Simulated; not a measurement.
# Na3Mo: from a guess to a relaxed structure, part 4 of 4

The task: take a trial cell of Na3Mo to zero force and stress.

DFT PBE, scalar-relativistic, plane waves, PAW.

## Step 7: Second relaxation, mesh chosen anew

input.yaml reads:

```yaml
crystal:
  lattice:
    - [-3.202529808, 3.202529808, 3.202529808]
    - [3.202529808, -3.202529808, 3.202529808]
    - [3.202529808, 3.202529808, -3.202529808]
  atoms:
    - { symbol: Na, position: [0.0, 0.5, 0.5] }
    - { symbol: Na, position: [0.5, 0.0, 0.5] }
    - { symbol: Na, position: [0.5, 0.5, 0.0] }
    - { symbol: Mo, position: [0.0, 0.0, 0.0], spin: 4.2 }
basis:
  ecutwfc: 420
kpoints:
  mp_grid: { grid: [10, 10, 10] }
hamiltonian:
  xc: pbe
scf:
  occupations: { method: gaussian, width: 0.1 }
output:
  forces: true
  stress: true
  eigenvalues: true
  populations: true
magnetization:
  spin_polarized: true
relax:
  adjacent_minimum: "off"
  f_tol: 0.01
  max_steps: 80
  cell: { stress_tol: 0.05 }
```

Command:

```console
dft run input.yaml --threads 1 --pin off --max-ram 2048MiB --backend cpu --events-out ev --progress --plain --runs-dir out
```

The log of the run:

```text
Warning: RAYON_NUM_THREADS=1 ignored (pool sized by the plan → 1); use --threads N
Engine: dft, x86_64-unknown-linux-gnu
Pseudopotentials: kind: paw
Pseudopotential: Na, paw, valence charge 9, recommended cutoff 420 eV (normal), Na.paw
Pseudopotential: Mo, paw, valence charge 14, recommended cutoff 420 eV (normal), Mo.paw
Functional definition: PBE
  parameter kappa = 0.804
  parameter beta = 0.06672455060314922
  exchange = pbe_x(kappa = kappa, mu = beta*pi^2/3)
  correlation = pbe_c(beta = beta)
Crystal: 4 atoms, lattice volume = 131.383 Å³
Basis set: ecut = 420 eV, 2587 PW (Γ), exchange–correlation on 80×80×80 points (8 copies of the dense FFT grid, shifted against one another)
Bands: 28, of which v1, the nominal top of the filled ones, is band 21 counted from 1 (20 counted from 0)
Symmetry: 48 space group operations
Space group: Im-3m (ITA 229), of the structure as read, at distance tolerance 5.1e-5 Å
Magnetic group: BNS 229.140 (UNI 1642), of the structure as read, at distance tolerance 5.1e-5 Å
k-points: 47 of 1000
Non-local potential: Na, projectors of the file, l = 0: 3, l = 1: 2, l = 2: 1
Non-local potential: Mo, projectors of the file, l = 0: 3, l = 1: 2, l = 2: 2, l = 3: 1
PAW form: soft (Blöchl's): semilocal exchange-correlation on the pseudo side does not see the compensation charge
PAW one-centre angular grid: Na, 110 points (default); XC on 64 Gauss nodes
PAW one-centre angular grid: Mo, 590 points (default); XC on 64 Gauss nodes
Initial density: superposition of atomic densities (chi_scale 0.1, normalization cell, long waves kept (reshape's long-wave potential 0.00 eV rms))
Starting moments: Σ|m| = 4.2 μB on 1 of 4 sites
Initial wavefunctions: pseudopotential atomic-orbital guess
Functional: x = pbe(κ = 0.804, μ = 0.2195149727645171), c = pbe(β = 0.06672455060314922)
SCF iter   1: F=—  HF=-9411.771621 eV  |F-HF|=—  |Δ(HF+E_count)|=         —  Δρ=3.70e-2 (↑3.70e-2 ↓2.12e-2)  dr2=9.03e0  dr2_m=1.24e-1  M=4.463 μB ∫|m|=4.545 μB  β_m=0.30  ethr=3.10e-3  ⟨swp⟩=5.3  Hψ=9516  notcnv=0
Mixer restart at iter 1: flushing history
preconditioner: auto → Kerker (q_TF=auto, 2.247 Å⁻¹)  [metal: Δε(μ)=0.010 eV  Ē_g=3.722 eV  σ=0.100 eV  W_gap=0.05  n_scr=18 (ndim 8)  ℏωp=9.7 eV  f_vac=0.000  D(μ)=2.19/eV (n_scr^D=12)]
spin=Collinear: Kerker preconditioning applied to the charge; magnetization (m = ρ↑ − ρ↓) channel mixes plain (no charge-response kernel on spin).
SCF iter   2: F=—  HF=-9411.143267 eV  |F-HF|=—  |Δ(HF+E_count)|=   6.28e-1  Δρ=1.96e-2 (↑1.96e-2 ↓1.61e-2)  dr2=4.01e0  dr2_m=1.58e-2  M=4.563 μB ∫|m|=4.655 μB  β_m=0.54  ethr=3.10e-3  ⟨swp⟩=2.6  Hψ=5113  notcnv=0  defer=172
SCF iter   3: F=—  HF=-9410.188670 eV  |F-HF|=—  |Δ(HF+E_count)|=   9.55e-1  Δρ=8.10e-3 (↑8.10e-3 ↓5.32e-3)  dr2=1.28e-1  dr2_m=3.26e-2  M=4.696 μB ∫|m|=4.842 μB  β_m=0.77  ethr=3.10e-3  ⟨swp⟩=3.1  Hψ=5328  notcnv=0  defer=175
SCF iter   4: F=—  HF=-9410.373557 eV  |F-HF|=—  |Δ(HF+E_count)|=         —  Δρ=2.34e-3 (↑2.34e-3 ↓1.58e-3)  dr2=6.56e-3  dr2_m=3.07e-3  M=4.722 μB ∫|m|=4.936 μB  β_m=0.77  ethr=3.12e-4  ⟨swp⟩=2.1  Hψ=5365  notcnv=0  defer=168
Mixer restart at iter 4: flushing history
SCF iter   5: F=—  HF=-9410.379491 eV  |F-HF|=—  |Δ(HF+E_count)|=   5.93e-3  Δρ=9.62e-4 (↑9.62e-4 ↓5.79e-4)  dr2=2.70e-3  dr2_m=3.24e-4  M=4.712 μB ∫|m|=4.949 μB  β_m=0.88  ethr=1.60e-5  ⟨swp⟩=3.0  Hψ=4596  notcnv=0  defer=168
SCF iter   6: F=—  HF=-9410.381260 eV  |F-HF|=—  |Δ(HF+E_count)|=   1.77e-3  Δρ=3.32e-4 (↑3.32e-4 ↓2.95e-4)  dr2=3.12e-4  dr2_m=2.04e-5  M=4.702 μB ∫|m|=4.960 μB  β_m=0.85  ethr=6.60e-6  ⟨swp⟩=2.0  Hψ=3958  notcnv=0  defer=168
SCF iter   7: F=—  HF=-9410.381331 eV  |F-HF|=—  |Δ(HF+E_count)|=   7.16e-5  Δρ=1.05e-4 (↑1.05e-4 ↓8.07e-5)  dr2=7.74e-5  dr2_m=3.46e-6  M=4.701 μB ∫|m|=4.965 μB  β_m=0.93  ethr=7.60e-7  ⟨swp⟩=2.0  Hψ=4483  notcnv=0  defer=168
SCF iter   8: F=—  HF=-9410.381362 eV  |F-HF|=—  |Δ(HF+E_count)|=   3.10e-5  Δρ=4.98e-5 (↑4.98e-5 ↓3.85e-5)  dr2=1.41e-5  dr2_m=7.03e-7  M=4.701 μB ∫|m|=4.967 μB  β_m=0.96  ethr=1.89e-7  ⟨swp⟩=2.0  Hψ=3150  notcnv=0  defer=168
SCF iter   9: F=—  HF=-9410.381361 eV  |F-HF|=—  |Δ(HF+E_count)|=   8.84e-7  Δρ=1.77e-5 (↑1.77e-5 ↓1.03e-5)  dr2=1.63e-6  dr2_m=8.98e-8  M=4.701 μB ∫|m|=4.968 μB  β_m=0.97  ethr=3.44e-8  ⟨swp⟩=2.0  Hψ=4188  notcnv=0  defer=168
SCF iter  10: F=—  HF=-9410.381362 eV  |F-HF|=—  |Δ(HF+E_count)|=   2.74e-7  Δρ=4.63e-6 (↑3.66e-6 ↓4.63e-6)  dr2=9.62e-8  dr2_m=6.20e-9  M=4.701 μB ∫|m|=4.968 μB  β_m=0.98  ethr=3.98e-9  ⟨swp⟩=2.0  Hψ=3069  notcnv=0  defer=168
SCF iter  11: F=-9410.381362 eV  HF=-9410.381362 eV  |F-HF|=5.93e-9  |Δ(HF+E_count)|=   1.97e-7  Δρ=1.06e-6 (↑9.59e-7 ↓1.06e-6)  dr2=5.85e-9  dr2_m=2.75e-10  M=4.701 μB ∫|m|=4.967 μB  ethr=2.35e-10  ⟨swp⟩=7.1  Hψ=10365  notcnv=0
SCF 1 converged in 11 iterations: F = -9410.381362 eV  dr2 = 5.85e-9
relax step   1: F+E_penalty+E_count = -9410.38136188 eV  Δ(F+E_penalty+E_count) = +0.000e0 eV  max|allowed force component| = 9.678e-29 eV/Å  Δτ_max = 0.0000 Å  P = +0.038 GPa  Ω = 131.383 Å³  (11 SCF iters, dr2 threshold 1.00e-7 eV, accepted)
Initial density: handed on by an earlier stage of this run
Starting moments: Σ|m| = 4.2 μB on 1 of 4 sites; this step starts from the density that it was given
Initial wavefunctions: pseudopotential atomic-orbital guess (no wavefunctions were taken with the density)
iter 1 solved again at ethr=4.65e-9 eV; its pass at ethr=3.10e-3 eV (dr2=1.91e-6 eV) is discarded
SCF iter   1: F=—  HF=-9410.381362 eV  |F-HF|=—  |Δ(HF+E_count)|=         —  Δρ=1.06e-6 (↑6.91e-7 ↓1.06e-6)  dr2=4.61e-9  dr2_m=2.51e-10  M=4.701 μB ∫|m|=4.967 μB  β_m=0.65  ethr=4.65e-9  ⟨swp⟩=4.0  Hψ=17892  notcnv=0
preconditioner: auto → Kerker (q_TF=auto, 1.589 Å⁻¹)  [metal: Δε(μ)=0.034 eV  Ē_g=3.953 eV  σ=0.100 eV  W_gap=0.19  n_scr=12 (ndim 8)  ℏωp=9.7 eV  f_vac=0.000  D(μ)=1.79/eV (n_scr^D=12)]
spin=Collinear: Kerker preconditioning applied to the charge; magnetization (m = ρ↑ − ρ↓) channel mixes plain (no charge-response kernel on spin).
SCF iter   2: F=—  HF=-9410.381362 eV  |F-HF|=—  |Δ(HF+E_count)|=   9.52e-8  Δρ=6.55e-7 (↑4.09e-7 ↓6.55e-7)  dr2=1.73e-9  dr2_m=9.07e-11  M=4.701 μB ∫|m|=4.967 μB  β_m=0.65  ethr=1.12e-11  ⟨swp⟩=2.0  Hψ=4510  notcnv=0
SCF iter   3: F=—  HF=-9410.381362 eV  |F-HF|=—  |Δ(HF+E_count)|=   5.05e-9  Δρ=1.32e-7 (↑1.32e-7 ↓1.02e-7)  dr2=1.57e-10  dr2_m=3.42e-12  M=4.701 μB ∫|m|=4.967 μB  β_m=0.82  ethr=4.22e-12  ⟨swp⟩=2.0  Hψ=3083  notcnv=0
SCF iter   4: F=—  HF=-9410.381362 eV  |F-HF|=—  |Δ(HF+E_count)|=  1.60e-10  Δρ=7.66e-8 (↑7.66e-8 ↓7.02e-8)  dr2=7.25e-12  dr2_m=4.77e-12  M=4.701 μB ∫|m|=4.967 μB  β_m=0.80  ethr=1.00e-12  ⟨swp⟩=2.0  Hψ=3058  notcnv=0
SCF iter   5: F=-9410.381362 eV  HF=-9410.381362 eV  |F-HF|=3.64e-12  |Δ(HF+E_count)|=  1.82e-12  Δρ=2.58e-8 (↑2.58e-8 ↓2.11e-8)  dr2=8.45e-13  dr2_m=4.76e-13  M=4.701 μB ∫|m|=4.967 μB  ethr=1.00e-12  ⟨swp⟩=2.3  Hψ=7457  notcnv=0
SCF 2 converged in 5 iterations: F = -9410.381362 eV  dr2 = 8.45e-13
relax step   2: F+E_penalty+E_count = -9410.38136189 eV  Δ(F+E_penalty+E_count) = -3.924e-9 eV  max|allowed force component| = 9.312e-29 eV/Å  Δτ_max = 0.0000 Å  P = +0.037 GPa  Ω = 131.383 Å³  stress off target by 3.75e-2 GPa  SCF on the basis re-selected at this cell (its energy is not comparable with the rows above)  (5 SCF iters)
basis re-selected at this cell: Δ(F+E_penalty+E_count) = -3.924e-9 eV, ΔP = -0.000 GPa vs the last step (what re-selecting the basis moved, of the pressure what is left beyond the Pulay correction that the steps carried, after the strain that the cell walked since its last selection, with what the two solves' SCF thresholds leave and, on support functions, any second-order correction that the steps lacked; it is no measure of the basis error at this ecutwfc). This SCF's stress stands 3.75e-2 GPa from its target on what of the cell is left free (relax.cell.stress_tol is 5.00e-2 GPa) and its largest allowed force component is 9.31e-29 eV/Å (relax.f_tol is 1.00e-2 eV/Å): within both
SCF converged after 5 iterations
Magnetization: 4.7015 μB (22.8507 up, 18.1493 down)
Absolute magnetization: 4.9694 μB (∫|ρ↑−ρ↓|, with the PAW one-centre terms)
Spin contamination: 0.1799 ħ² per cell (⟨S²⟩ above its minimum at these occupations)
Per-site moments (μB) at R_I (Å): [(0.007497015527169225, 1.3210435457999998), (0.007497015527169432, 1.3210435457999998), (0.007497015527170086, 1.3210435457999998), (3.825594899502105, 1.3210435457999998)]
Free energy (F): -9410.381362 eV
Harris-Foulkes:  -9410.381362 eV  (|F-HF|=3.64e-12)
Internal energy: -9410.372412 eV  (E = F + TS)
E sigma→0 (E₀):  -9410.376887 eV
Entropy (-TS):   -0.008950 eV (-2.237 meV/atom)
Fermi energy:    3.653077 eV
--- Per-component energies (eV) ---
  E_band       = -954.098698
  E_kinetic    = 799.968020
  E_local      = -5737.621071  (includes V_loc(G=0)·N_el)
  E_nonlocal   = 495.225743
  E_hartree    = 2063.917486
  E_xc         = -295.546557
  E_vxc        = -372.675393  (∫ρ·V_xc dr)
  E_paw        = -3993.256105  (= ΣΔE_a)
  E_vpaw       = -266.830893  (= ΣTr[D̂ρ^β])
  E_aug_tail   = -0.000041  (compensation charges beyond the density's cutoff)
  E_ewald      = -2743.059888
  E_smearing   = -0.008950  (= −TS)
  E_closure    = 0.000000  (closes the sum)
  Σ components = -9410.381362   (vs F -9410.381362, Δ=0.00e0)
--- Forces (eV/Å), atoms counted from 1 ---
  atom   1  Na    -0.00000000    -0.00000000     0.00000000
  atom   2  Na     0.00000000    -0.00000000     0.00000000
  atom   3  Na     0.00000000    -0.00000000     0.00000000
  atom   4  Mo    -0.00000000     0.00000000     0.00000000
  max |Σ_I F_I| component: 3.05e-28 eV/Å
--- Stress (GPa, compression-positive) ---
        0.037489      -0.000000      -0.000000
       -0.000000       0.037489       0.000000
       -0.000000      -0.000000       0.037489
  P = ⅓ Tr σ = 0.0375 GPa (0.375 kbar)
--- Band table (eV; the first three rows and the last of 94) ---
  k-point 0 ↑: bands = ["-58.1290", "-49.1010", "-49.0936", "-49.0936", "-32.3621", "-32.3621", "-32.3621", "-21.0655", "-21.0655", "-21.0655", "-21.0087", "-21.0087", "-21.0087", "-20.9841", "-20.9841", "-20.9841", "-0.3262", "2.0488", "2.0488", "2.0488", "2.0717", "2.0717", "6.4583", "6.4583", "6.4583", "7.4630", "7.4630", "7.4630"]
  k-point 1 ↑: bands = ["-58.1290", "-49.1009", "-49.0937", "-49.0936", "-32.3621", "-32.3621", "-32.3620", "-21.0655", "-21.0636", "-21.0635", "-21.0090", "-21.0088", "-21.0086", "-20.9861", "-20.9860", "-20.9842", "-0.2500", "2.0375", "2.0404", "2.0695", "2.0729", "2.0742", "5.7738", "6.2491", "6.3981", "7.1975", "7.3545", "7.4585"]
  k-point 2 ↑: bands = ["-58.1290", "-49.1004", "-49.0942", "-49.0936", "-32.3621", "-32.3620", "-32.3620", "-21.0656", "-21.0582", "-21.0577", "-21.0099", "-21.0090", "-21.0084", "-20.9918", "-20.9913", "-20.9844", "-0.0253", "1.9951", "2.0085", "2.0814", "2.0890", "2.1400", "4.7192", "5.8243", "6.2106", "6.8469", "7.1646", "7.5665"]
  k-point 46 ↓: bands = ["-55.7888", "-49.0985", "-49.0985", "-49.0910", "-29.7508", "-29.7508", "-29.7508", "-21.0766", "-21.0766", "-21.0766", "-20.9990", "-20.9990", "-20.9990", "-20.9923", "-20.9923", "-20.9923", "3.3172", "3.3172", "3.9510", "3.9510", "3.9510", "3.9983", "5.0009", "5.0009", "5.0009", "6.6055", "6.6055", "10.9707"]
--- Relaxed structure (1 steps of the walk, 1 accepted, 1 SCFs on fresh bases) ---
  F+E_penalty+E_count = -9410.38136189 eV   max|allowed force component| = 9.312e-29 eV/Å   (the final SCF, on the basis selected at the relaxed cell)
  cell:  # Å, volume = 131.3831 Å³
    - [-3.202529808, 3.202529808, 3.202529808]
    - [3.202529808, -3.202529808, 3.202529808]
    - [3.202529808, 3.202529808, -3.202529808]
  atoms:
    - { symbol: Na, position: [0.0, 0.49999999999999994, 0.49999999999999994] }
    - { symbol: Na, position: [0.49999999999999994, 0.0, 0.49999999999999994] }
    - { symbol: Na, position: [0.49999999999999994, 0.49999999999999994, 0.0] }
    - { symbol: Mo, position: [0.0, 0.0, 0.0] }
--- Löwdin populations: 4 sites ---
  site symbol       q [e]    m [muB]
     0     Na      8.8433    -0.0826
     1     Na      8.8433    -0.0826
     2     Na      8.8433    -0.0826
     3     Mo     14.2520     4.8978
  spilling = 0.005320 (of n_electrons = 41.000000)
```

Wall time 18 s (1 thread of Intel Xeon 6975P-C (Granite Rapids), shared host); peak memory 0.61 GiB.

The steps of the relaxation:

```csv
step,E - E(step 1) (eV/cell),largest force component (eV/Å),pressure (GPa),volume (Å³)
1,0.0000,0.0000,0.04,131.38
2,0.0000,0.0000,0.04,131.38
```

Step 1 is the start. Step 2 repeats the geometry before it on a plane-wave basis chosen anew for that cell, so its energy need not be comparable with the rows above.

Lengths and angles in the start's conventional setting:

|  | before | after | change |
| --- | --- | --- | --- |
| a (Å) | 6.405 | 6.405 | 0.0 % |
| b (Å) | 6.405 | 6.405 | 0.0 % |
| c (Å) | 6.405 | 6.405 | 0.0 % |
| volume (Å³/atom) | 32.85 | 32.85 | 0.0 % |
| shortest distance (Å) | 3.203 | 3.203 | 0.0 % |
| space group (0.01 Å) | Im-3m | Im-3m | same |

Forces and stress were held to the start's 48 operations: a distortion of lower symmetry was not tested.

Per atom:

| atom | moment in the atom's sphere (μB) | Löwdin electrons |
| --- | --- | --- |
| Na1 | 0.01 | 8.84 |
| Na2 | 0.01 | 8.84 |
| Na3 | 0.01 | 8.84 |
| Mo4 | 3.83 | 14.25 |

The Löwdin counts miss 0.22 of the 41 electrons, which the atomic orbitals do not span, so they are no charges.

## Step 8: A run with other settings

Changes to input.yaml since step 7:

```diff
@@ -17,14 +17,9 @@
 scf:
-  occupations: { method: gaussian, width: 0.1 }
+  occupations: { method: methfessel_paxton, width: 2.0 }
+  max_iter: 60
 output:
   forces: true
+  eigenvalues: true
   stress: true
-  eigenvalues: true
-  populations: true
 magnetization:
   spin_polarized: true
-relax:
-  adjacent_minimum: "off"
-  f_tol: 0.01
-  max_steps: 80
-  cell: { stress_tol: 0.05 }
```

Command:

```console
dft run input.yaml --threads 1 --pin off --max-ram 2048MiB --backend cpu --events-out ev --progress --plain --runs-dir out
```

The log of the run (excerpt; [...] marks lines left out):

```text
Warning: RAYON_NUM_THREADS=1 ignored (pool sized by the plan → 1); use --threads N
band count auto-derived: 41 (N_el = 41.0; filled up to band 21; 28 by the electrons, moments and atoms)
[...]
[... 4 set-up lines as earlier in the session ...]
[...]
Crystal: 4 atoms, lattice volume = 131.383 Å³
[...]
--- Forces (eV/Å), atoms counted from 1 ---
  atom   1  Na     0.00000000    -0.00000000     0.00000000
  atom   2  Na     0.00000000    -0.00000000     0.00000000
  atom   3  Na     0.00000000     0.00000000     0.00000000
  atom   4  Mo    -0.00000000     0.00000000    -0.00000000
[...]
--- Stress (GPa, compression-positive) ---
       -0.604448       0.000000       0.000000
       -0.000000      -0.604448      -0.000000
        0.000000      -0.000000      -0.604448
  P = ⅓ Tr σ = -0.6044 GPa (-6.044 kbar)
--- Band table (eV; the first three rows and the last of 94) ---
[...]
```

Run time: 14 s. Hardware: 1 thread of Intel Xeon 6975P-C (Granite Rapids), shared host; peak memory 0.67 GiB.

## Step 9: Checking the result

This run ends as converged, with warnings (stability check not made). That alone doesn't make the input a sound one.

Look at the input: scf.occupations.method is methfessel_paxton; scf.occupations.width is 2.0. Occupations are smeared over electronvolts, wider than many features of the bands.

To undo it: set scf.occupations.method to gaussian and scf.occupations.width to 0.1.

| run | ending | energy change | pressure (GPa) | gap (eV) | abs. moment (μB) | force (eV/Å) | cycles | time |
| --- | --- | --- | --- | --- | --- | --- | --- | --- |
| step 7 | converged | 0 | 0.0 | 0.00 | 4.97 | 0.00 | - | 18 s |
| altered | converged | +112.8 meV/atom (σ→0) | -0.6 | 0.00 | 3.12 | 0.00 | 12 | 14 s |

Changing the smearing moves the energy by +112.8 meV/atom (σ→0 values), and the pressure goes from 0.0 to -0.6 GPa and the absolute moment goes from 4.97 to 3.12 μB.

## Step 10: Outcome

What follows sums up all 4 parts. Changes of volume or cell count from the first structure of part 1.

```
                              quantity                                                                      value
symmetry at the end (tolerance 0.05 Å)                                                space group Im-3m (No. 229)
                     conventional cell  a = 6.405 Å, b = 6.405 Å, c = 6.405 Å, α = 90.00°, β = 90.00°, γ = 90.00°
                                volume                                                              32.85 Å³/atom
              energy over the elements                                                              +1.22 eV/atom
                       gap on the mesh                                                               none (metal)
                          total moment                                                               4.70 μB/cell
```

In words: The space group Im-3m (No. 229) is kept, and the volume per atom grows by 52.8 % from the first guess. With a positive formation energy it can't be a ground state. No finished test with a distortion of lower symmetry is shown, so the end may be a saddle point. Other magnetic orders were not searched.
